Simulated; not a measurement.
**F started in the widest void in zincblende GaN, 65 atoms, charge −1**

How high is the barrier for this jump? The start is relaxed, a band joins it to the far end, and PBEsol and HSE06 are the levels used.

Method: density functional theory, PAW datasets, plane waves.

**1. Starting point**

65 atoms (32 Ga, 32 N, 1 F); a = 8.996 Å, b = 8.996 Å, c = 8.996 Å, α = 90.00°, β = 90.00°, γ = 90.00°. All atoms were shaken off their sites by about 0.02 Å along each axis. Defect site 1: (0.375, 0.375, 0.375).

The runs, in order: (2) PBEsol relaxation at the single k point (¼, ¼, ¼), on 1 × NVIDIA GB200 with 8 threads of Arm Neoverse-V2; (3) HSE06 single point at the single k point (¼, ¼, ¼), on 1 × NVIDIA GB200 with 8 threads of Arm Neoverse-V2; (4) PBEsol band at the single k point (¼, ¼, ¼), on 1 × NVIDIA GB200 with 8 threads of Arm Neoverse-V2; (5) HSE06 single point at the single k point (¼, ¼, ¼), on 1 × NVIDIA GB200 with 8 threads of Arm Neoverse-V2.

**2. Relaxation of the positions (PBEsol)**

Contents of in.yaml:

```yaml
crystal:
  lattice:
    - [8.996242, 0.000000, 0.000000]
    - [0.000000, 8.996242, 0.000000]
    - [0.000000, 0.000000, 8.996242]
  atoms:
    - { symbol: Ga, position: [0.994311, 0.998455, 0.996117] }
    - { symbol: Ga, position: [0.003584, 0.997252, 0.502059] }
    - { symbol: Ga, position: [0.997146, 0.503243, 0.001206] }
    - { symbol: Ga, position: [0.996568, 0.500215, 0.499701] }
    - { symbol: Ga, position: [0.499941, 0.000040, 0.999213] }
    - { symbol: Ga, position: [0.499012, 0.999419, 0.500306] }
    - { symbol: Ga, position: [0.501077, 0.502342, 0.995987] }
    - { symbol: Ga, position: [0.499008, 0.500159, 0.505284] }
    - { symbol: Ga, position: [0.254179, 0.252050, 0.001854] }
    - { symbol: Ga, position: [0.252392, 0.252165, 0.500716] }
    - { symbol: Ga, position: [0.248581, 0.749425, 0.998574] }
    - { symbol: Ga, position: [0.249781, 0.748709, 0.504005] }
    - { symbol: Ga, position: [0.751187, 0.249740, 0.000461] }
    - { symbol: Ga, position: [0.748906, 0.247163, 0.498094] }
    - { symbol: Ga, position: [0.749933, 0.752666, 0.997152] }
    - { symbol: Ga, position: [0.753352, 0.755660, 0.500520] }
    - { symbol: Ga, position: [0.251975, 0.000466, 0.250659] }
    - { symbol: Ga, position: [0.249652, 0.999132, 0.746425] }
    - { symbol: Ga, position: [0.252382, 0.501310, 0.247817] }
    - { symbol: Ga, position: [0.248094, 0.496858, 0.748769] }
    - { symbol: Ga, position: [0.751688, 0.995428, 0.251353] }
    - { symbol: Ga, position: [0.750671, 0.000690, 0.746447] }
    - { symbol: Ga, position: [0.749646, 0.498090, 0.249499] }
    - { symbol: Ga, position: [0.751114, 0.500222, 0.750285] }
    - { symbol: Ga, position: [0.000883, 0.253281, 0.250470] }
    - { symbol: Ga, position: [0.994759, 0.257124, 0.744245] }
    - { symbol: Ga, position: [0.000377, 0.747859, 0.246602] }
    - { symbol: Ga, position: [0.001160, 0.749598, 0.751364] }
    - { symbol: Ga, position: [0.505014, 0.251334, 0.243482] }
    - { symbol: Ga, position: [0.494727, 0.248412, 0.749875] }
    - { symbol: Ga, position: [0.500264, 0.752615, 0.246861] }
    - { symbol: Ga, position: [0.498434, 0.750232, 0.751376] }
    - { symbol: N, position: [0.127482, 0.130595, 0.124393] }
    - { symbol: N, position: [0.125368, 0.123531, 0.626907] }
    - { symbol: N, position: [0.122486, 0.624620, 0.128106] }
    - { symbol: N, position: [0.121297, 0.620477, 0.628375] }
    - { symbol: N, position: [0.625554, 0.128321, 0.123944] }
    - { symbol: N, position: [0.629213, 0.126279, 0.627778] }
    - { symbol: N, position: [0.623281, 0.623698, 0.124733] }
    - { symbol: N, position: [0.626058, 0.627922, 0.624218] }
    - { symbol: N, position: [0.373297, 0.374546, 0.126856] }
    - { symbol: N, position: [0.375601, 0.373825, 0.625911] }
    - { symbol: N, position: [0.376221, 0.876696, 0.125792] }
    - { symbol: N, position: [0.373404, 0.877304, 0.626489] }
    - { symbol: N, position: [0.876619, 0.375557, 0.128043] }
    - { symbol: N, position: [0.876888, 0.378485, 0.626507] }
    - { symbol: N, position: [0.875842, 0.875186, 0.125581] }
    - { symbol: N, position: [0.873563, 0.873448, 0.622613] }
    - { symbol: N, position: [0.375878, 0.122854, 0.379905] }
    - { symbol: N, position: [0.372390, 0.125680, 0.874042] }
    - { symbol: N, position: [0.373895, 0.627268, 0.373743] }
    - { symbol: N, position: [0.376322, 0.624311, 0.875401] }
    - { symbol: N, position: [0.875593, 0.122085, 0.373205] }
    - { symbol: N, position: [0.875400, 0.124877, 0.877715] }
    - { symbol: N, position: [0.879035, 0.623667, 0.377043] }
    - { symbol: N, position: [0.871626, 0.625725, 0.874473] }
    - { symbol: N, position: [0.127434, 0.377225, 0.373294] }
    - { symbol: N, position: [0.121692, 0.373819, 0.876828] }
    - { symbol: N, position: [0.125642, 0.871011, 0.374703] }
    - { symbol: N, position: [0.125217, 0.872295, 0.874196] }
    - { symbol: N, position: [0.621402, 0.377480, 0.380714] }
    - { symbol: N, position: [0.627024, 0.376865, 0.868745] }
    - { symbol: N, position: [0.620189, 0.878543, 0.375035] }
    - { symbol: N, position: [0.625500, 0.875449, 0.871364] }
    - { symbol: F, position: [0.373324, 0.373827, 0.378357] }
  symmetry: { detect: false }
kpoints:
  mp_grid: { grid: [1, 1, 1], shift: [0.25, 0.25, 0.25] }
hamiltonian:
  xc: pbesol
total_charge: -1
scf:
  occupations: { method: fermi_dirac, width: 0.01 }
relax:
  f_tol: 0.03
  max_steps: 80
  escape_saddle: false
  adjacent_minimum: "off"
output:
  forces: true
  eigenvalues: true
  populations: true
  charged_corrections: { epsilon: 9.7 }
```

On the command line:

```bash
$ dft run in.yaml --threads 8 --pin off --max-ram 118750MiB --runs-dir r --events-out ev --progress --plain --backend cuda --devices 0, --max-vram 170GiB
```

Only the run's report was kept, not its log:

```
                           item             value
                    plane waves             14147
                       k points                 1
                          bands               357
                      electrons               584
SCF iterations of the last step                 6
               free energy (eV)      -132717.3445
        E at zero smearing (eV)      -132717.3445
              Fermi energy (eV)            11.107
           largest force (eV/Å)  0.042 on atom 19
             monopole term (eV)             0.234
```

It took 3.3 s on 1 × NVIDIA GB200 with 8 threads of Arm Neoverse-V2, shared host; peak host memory 1.9 GiB.

Step by step:

```
accepted step  energy change (eV)  largest force component (eV/Å)  SCF cycles
            1               0.000                           3.110           7
            2              -1.444                           1.139           6
            3              -1.825                           0.085           5
            4              -1.827                           0.028           6
```

Largest shifts, less the median shift:

```
atom  shift (Å)      dx      dy      dz
 N61      0.158   0.147  -0.021  -0.054
 N57      0.137  -0.135  -0.018   0.014
 N41      0.133   0.016   0.007  -0.132
 N42      0.105  -0.006   0.012   0.104
 N49      0.102  -0.008  -0.092  -0.045
 N51      0.097   0.009   0.096   0.009
Ga26      0.093   0.043  -0.063   0.054
 N63      0.072   0.066  -0.030  -0.003
```

The shell about the placed atom F65 (Å):

```
atom  before (Å)  after (Å)  own shift (Å)
 Ga8       1.968      1.958          0.045
Ga19       1.969      1.961          0.031
Ga29       2.022      1.961          0.065
Ga10       1.896      1.961          0.037
 N49       2.258      2.362          0.101
 N57       2.213      2.362          0.137
 N42       2.227      2.363          0.107
 N41       2.263      2.363          0.132
```

At the single k point (¼, ¼, ¼) the filled levels end at 9.602 eV and the empty ones begin at 12.605 eV, a spacing of 3.00 eV.

**3. HSE06 on the final geometry**

Contents of in.yaml:

```yaml
crystal:
  lattice:
    - [8.996242, 0.000000, 0.000000]
    - [0.000000, 8.996242, 0.000000]
    - [0.000000, 0.000000, 8.996242]
  atoms:
    - { symbol: Ga, position: [0.000005, 0.000402, 0.000069] }
    - { symbol: Ga, position: [0.999456, 0.999854, 0.500006] }
    - { symbol: Ga, position: [0.999469, 0.500335, 0.999501] }
    - { symbol: Ga, position: [0.997081, 0.500843, 0.500475] }
    - { symbol: Ga, position: [0.499961, 0.999857, 0.999516] }
    - { symbol: Ga, position: [0.500453, 0.997487, 0.500500] }
    - { symbol: Ga, position: [0.500486, 0.500855, 0.997096] }
    - { symbol: Ga, position: [0.500627, 0.501029, 0.500646] }
    - { symbol: Ga, position: [0.249460, 0.249853, 0.997293] }
    - { symbol: Ga, position: [0.249161, 0.249565, 0.500980] }
    - { symbol: Ga, position: [0.249930, 0.750791, 0.999553] }
    - { symbol: Ga, position: [0.249326, 0.753125, 0.500467] }
    - { symbol: Ga, position: [0.750385, 0.250290, 0.999550] }
    - { symbol: Ga, position: [0.752722, 0.249699, 0.500480] }
    - { symbol: Ga, position: [0.749863, 0.750286, 0.999997] }
    - { symbol: Ga, position: [0.750294, 0.750680, 0.499901] }
    - { symbol: Ga, position: [0.249465, 0.997674, 0.249477] }
    - { symbol: Ga, position: [0.249908, 0.999882, 0.750466] }
    - { symbol: Ga, position: [0.249250, 0.501282, 0.249207] }
    - { symbol: Ga, position: [0.249314, 0.500836, 0.752790] }
    - { symbol: Ga, position: [0.750387, 0.999902, 0.249925] }
    - { symbol: Ga, position: [0.749886, 0.000332, 0.749916] }
    - { symbol: Ga, position: [0.752747, 0.500836, 0.249341] }
    - { symbol: Ga, position: [0.750285, 0.500263, 0.750326] }
    - { symbol: Ga, position: [0.997281, 0.249860, 0.249484] }
    - { symbol: Ga, position: [0.999500, 0.250291, 0.750461] }
    - { symbol: Ga, position: [0.999504, 0.750776, 0.249897] }
    - { symbol: Ga, position: [0.999954, 0.750275, 0.749920] }
    - { symbol: Ga, position: [0.500923, 0.249618, 0.249186] }
    - { symbol: Ga, position: [0.500448, 0.249708, 0.752775] }
    - { symbol: Ga, position: [0.500419, 0.753124, 0.249346] }
    - { symbol: Ga, position: [0.499896, 0.750678, 0.750329] }
    - { symbol: N, position: [0.124679, 0.125071, 0.124692] }
    - { symbol: N, position: [0.123270, 0.123640, 0.626602] }
    - { symbol: N, position: [0.123316, 0.626885, 0.123318] }
    - { symbol: N, position: [0.124524, 0.625578, 0.625203] }
    - { symbol: N, position: [0.626514, 0.123686, 0.123340] }
    - { symbol: N, position: [0.625191, 0.124922, 0.625199] }
    - { symbol: N, position: [0.625146, 0.625552, 0.124583] }
    - { symbol: N, position: [0.626360, 0.626734, 0.626348] }
    - { symbol: N, position: [0.375014, 0.375406, 0.112362] }
    - { symbol: N, position: [0.374836, 0.375239, 0.637693] }
    - { symbol: N, position: [0.374888, 0.875381, 0.122428] }
    - { symbol: N, position: [0.374851, 0.875275, 0.627470] }
    - { symbol: N, position: [0.874975, 0.375270, 0.122422] }
    - { symbol: N, position: [0.874902, 0.375231, 0.627462] }
    - { symbol: N, position: [0.874887, 0.875302, 0.124262] }
    - { symbol: N, position: [0.874826, 0.875197, 0.625535] }
    - { symbol: N, position: [0.374948, 0.112773, 0.375091] }
    - { symbol: N, position: [0.374911, 0.122758, 0.875006] }
    - { symbol: N, position: [0.374851, 0.638037, 0.374894] }
    - { symbol: N, position: [0.374868, 0.627830, 0.874911] }
    - { symbol: N, position: [0.874989, 0.122769, 0.374913] }
    - { symbol: N, position: [0.874910, 0.124593, 0.874958] }
    - { symbol: N, position: [0.874899, 0.627830, 0.374855] }
    - { symbol: N, position: [0.874805, 0.625913, 0.874869] }
    - { symbol: N, position: [0.112377, 0.375388, 0.375040] }
    - { symbol: N, position: [0.122362, 0.375286, 0.875008] }
    - { symbol: N, position: [0.122375, 0.875360, 0.374893] }
    - { symbol: N, position: [0.124212, 0.875286, 0.874979] }
    - { symbol: N, position: [0.637650, 0.375277, 0.374907] }
    - { symbol: N, position: [0.627453, 0.375240, 0.874904] }
    - { symbol: N, position: [0.627411, 0.875284, 0.374884] }
    - { symbol: N, position: [0.625515, 0.875215, 0.874848] }
    - { symbol: F, position: [0.374976, 0.375329, 0.375033] }
  symmetry: { detect: false }
kpoints:
  mp_grid: { grid: [1, 1, 1], shift: [0.25, 0.25, 0.25] }
hamiltonian:
  xc: hse06
total_charge: -1
scf:
  occupations: { method: fermi_dirac, width: 0.01 }
output:
  forces: true
  eigenvalues: true
  populations: true
  charged_corrections: { epsilon: 9.7 }
  eigenstates: { kpoints: [[0.25, 0.25, 0.25]], e_range: [-6.0, 6.0], localisation: true }
```

On the command line:

```bash
$ dft run in.yaml --threads 8 --pin off --max-ram 118750MiB --runs-dir r --events-out ev --progress --plain --backend cuda --devices 0, --max-vram 170GiB
```

Only the run's report was kept, not its log:

```
                   item             value
            plane waves             14147
               k points                 1
                  bands               357
              electrons               584
         SCF iterations                17
   outer exchange loops                 2
       free energy (eV)      -134182.6731
E at zero smearing (eV)      -134182.6731
      Fermi energy (eV)            11.048
   largest force (eV/Å)  0.142 on atom 29
     monopole term (eV)             0.234
```

It took 16 s on 1 × NVIDIA GB200 with 8 threads of Arm Neoverse-V2, shared host; peak host memory 3.1 GiB.

Top filled level 8.869 eV, lowest empty level 13.219 eV: 4.35 eV apart at the single k point (¼, ¼, ¼).

Frontier states and how far they spread:

```
level (eV)  spin  filling  atoms sharing it  main element  its share  largest atom
     -0.51  both     2.00              25.8             N       0.79    N42 (0.11)
     -0.51  both     2.00              25.8             N       0.79             –
     -0.47  both     2.00              37.2             N       0.84             –
     -0.40  both     2.00              35.0             N       0.82             –
     -0.40  both     2.00              34.9             N       0.82             –
      0.00  both     2.00              40.7             N       0.85             –
      0.00  both     2.00              40.7             N       0.85             –
      4.35  both     0.00              62.5             N       0.56             –
```


**4. The band**

in.yaml: that of step 3 with these lines changed.

```diff
@@ -75,3 +75,3 @@
 hamiltonian:
-  xc: hse06
+  xc: pbesol
 total_charge: -1
@@ -79,7 +79,72 @@
   occupations: { method: fermi_dirac, width: 0.01 }
-output:
-  forces: true
-  eigenvalues: true
-  populations: true
-  charged_corrections: { epsilon: 9.7 }
-  eigenstates: { kpoints: [[0.25, 0.25, 0.25]], e_range: [-6.0, 6.0], localisation: true }
+neb:
+  images: 5
+  f_tol: 0.06
+  max_iterations: 90
+  relax_end_points: true
+  final_atoms:
+    - { symbol: Ga, position: [0.000005, 0.000402, 0.000069] }
+    - { symbol: Ga, position: [0.999456, 0.999854, 0.500006] }
+    - { symbol: Ga, position: [0.999469, 0.500335, 0.999501] }
+    - { symbol: Ga, position: [0.997081, 0.500843, 0.500475] }
+    - { symbol: Ga, position: [0.499961, 0.999857, 0.999516] }
+    - { symbol: Ga, position: [0.500453, 0.997487, 0.500500] }
+    - { symbol: Ga, position: [0.500486, 0.500855, 0.997096] }
+    - { symbol: Ga, position: [0.500627, 0.501029, 0.500646] }
+    - { symbol: Ga, position: [0.249460, 0.249853, 0.997293] }
+    - { symbol: Ga, position: [0.249161, 0.249565, 0.500980] }
+    - { symbol: Ga, position: [0.249930, 0.750791, 0.999553] }
+    - { symbol: Ga, position: [0.249326, 0.753125, 0.500467] }
+    - { symbol: Ga, position: [0.750385, 0.250290, 0.999550] }
+    - { symbol: Ga, position: [0.752722, 0.249699, 0.500480] }
+    - { symbol: Ga, position: [0.749863, 0.750286, 0.999997] }
+    - { symbol: Ga, position: [0.750294, 0.750680, 0.499901] }
+    - { symbol: Ga, position: [0.249465, 0.997674, 0.249477] }
+    - { symbol: Ga, position: [0.249908, 0.999882, 0.750466] }
+    - { symbol: Ga, position: [0.249250, 0.501282, 0.249207] }
+    - { symbol: Ga, position: [0.249314, 0.500836, 0.752790] }
+    - { symbol: Ga, position: [0.750387, 0.999902, 0.249925] }
+    - { symbol: Ga, position: [0.749886, 0.000332, 0.749916] }
+    - { symbol: Ga, position: [0.752747, 0.500836, 0.249341] }
+    - { symbol: Ga, position: [0.750285, 0.500263, 0.750326] }
+    - { symbol: Ga, position: [0.997281, 0.249860, 0.249484] }
+    - { symbol: Ga, position: [0.999500, 0.250291, 0.750461] }
+    - { symbol: Ga, position: [0.999504, 0.750776, 0.249897] }
+    - { symbol: Ga, position: [0.999954, 0.750275, 0.749920] }
+    - { symbol: Ga, position: [0.500923, 0.249618, 0.249186] }
+    - { symbol: Ga, position: [0.500448, 0.249708, 0.752775] }
+    - { symbol: Ga, position: [0.500419, 0.753124, 0.249346] }
+    - { symbol: Ga, position: [0.499896, 0.750678, 0.750329] }
+    - { symbol: N, position: [0.124679, 0.125071, 0.124692] }
+    - { symbol: N, position: [0.123270, 0.123640, 0.626602] }
+    - { symbol: N, position: [0.123316, 0.626885, 0.123318] }
+    - { symbol: N, position: [0.124524, 0.625578, 0.625203] }
+    - { symbol: N, position: [0.626514, 0.123686, 0.123340] }
+    - { symbol: N, position: [0.625191, 0.124922, 0.625199] }
+    - { symbol: N, position: [0.625146, 0.625552, 0.124583] }
+    - { symbol: N, position: [0.626360, 0.626734, 0.626348] }
+    - { symbol: N, position: [0.375014, 0.375406, 0.112362] }
+    - { symbol: N, position: [0.374836, 0.375239, 0.637693] }
+    - { symbol: N, position: [0.374888, 0.875381, 0.122428] }
+    - { symbol: N, position: [0.374851, 0.875275, 0.627470] }
+    - { symbol: N, position: [0.874975, 0.375270, 0.122422] }
+    - { symbol: N, position: [0.874902, 0.375231, 0.627462] }
+    - { symbol: N, position: [0.874887, 0.875302, 0.124262] }
+    - { symbol: N, position: [0.874826, 0.875197, 0.625535] }
+    - { symbol: N, position: [0.374948, 0.112773, 0.375091] }
+    - { symbol: N, position: [0.374911, 0.122758, 0.875006] }
+    - { symbol: N, position: [0.374851, 0.638037, 0.374894] }
+    - { symbol: N, position: [0.374868, 0.627830, 0.874911] }
+    - { symbol: N, position: [0.874989, 0.122769, 0.374913] }
+    - { symbol: N, position: [0.874910, 0.124593, 0.874958] }
+    - { symbol: N, position: [0.874899, 0.627830, 0.374855] }
+    - { symbol: N, position: [0.874805, 0.625913, 0.874869] }
+    - { symbol: N, position: [0.112377, 0.375388, 0.375040] }
+    - { symbol: N, position: [0.122362, 0.375286, 0.875008] }
+    - { symbol: N, position: [0.122375, 0.875360, 0.374893] }
+    - { symbol: N, position: [0.124212, 0.875286, 0.874979] }
+    - { symbol: N, position: [0.637650, 0.375277, 0.374907] }
+    - { symbol: N, position: [0.627453, 0.375240, 0.874904] }
+    - { symbol: N, position: [0.627411, 0.875284, 0.374884] }
+    - { symbol: N, position: [0.625515, 0.875215, 0.874848] }
+    - { symbol: F, position: [0.499976, 0.500329, 0.250033] }
```

On the command line:

```bash
$ dft run in.yaml --threads 8 --pin off --max-ram 118750MiB --runs-dir r --events-out ev --progress --plain --backend cuda --devices 0, --max-vram 170GiB
```

Only the run's report was kept, not its log:

```
                           item             value
                    plane waves             14147
                       k points                 1
                          bands               357
                      electrons               584
SCF iterations of the last step                 7
               free energy (eV)      -132715.3822
        E at zero smearing (eV)      -132715.3822
              Fermi energy (eV)            11.278
           largest force (eV/Å)  0.041 on atom 65
```

Wall time 22 s (1 × NVIDIA GB200 with 8 threads of Arm Neoverse-V2, shared host); peak host memory 2.4 GiB.

The converged band, image by image:

```
image  path (Å)  energy (eV)  F65: x      y  z (Å)
    0      0.00        0.000   3.373  3.377  3.374
    1      0.42        0.364   3.546  3.550  3.204
    2      0.83        1.187   3.771  3.774  2.982
    3      1.25        1.796   4.006  4.009  2.751
    4      1.67        1.962   4.240  4.243  2.525
    5      1.99        1.937   4.401  4.404  2.384
    6      2.31        1.908   4.539  4.542  2.286
```

At the highest image the nearest atoms to F65 are Ga8 at 1.98 Å, Ga29 at 2.01 Å, Ga19 at 2.01 Å, N51 at 2.13 Å, N61 at 2.13 Å.

The barrier read from these images is 1.96 eV, at the single k point (¼, ¼, ¼) in a cell of 65 atoms; the order of the top was left open.

(Part 1 of 2 ends here.)
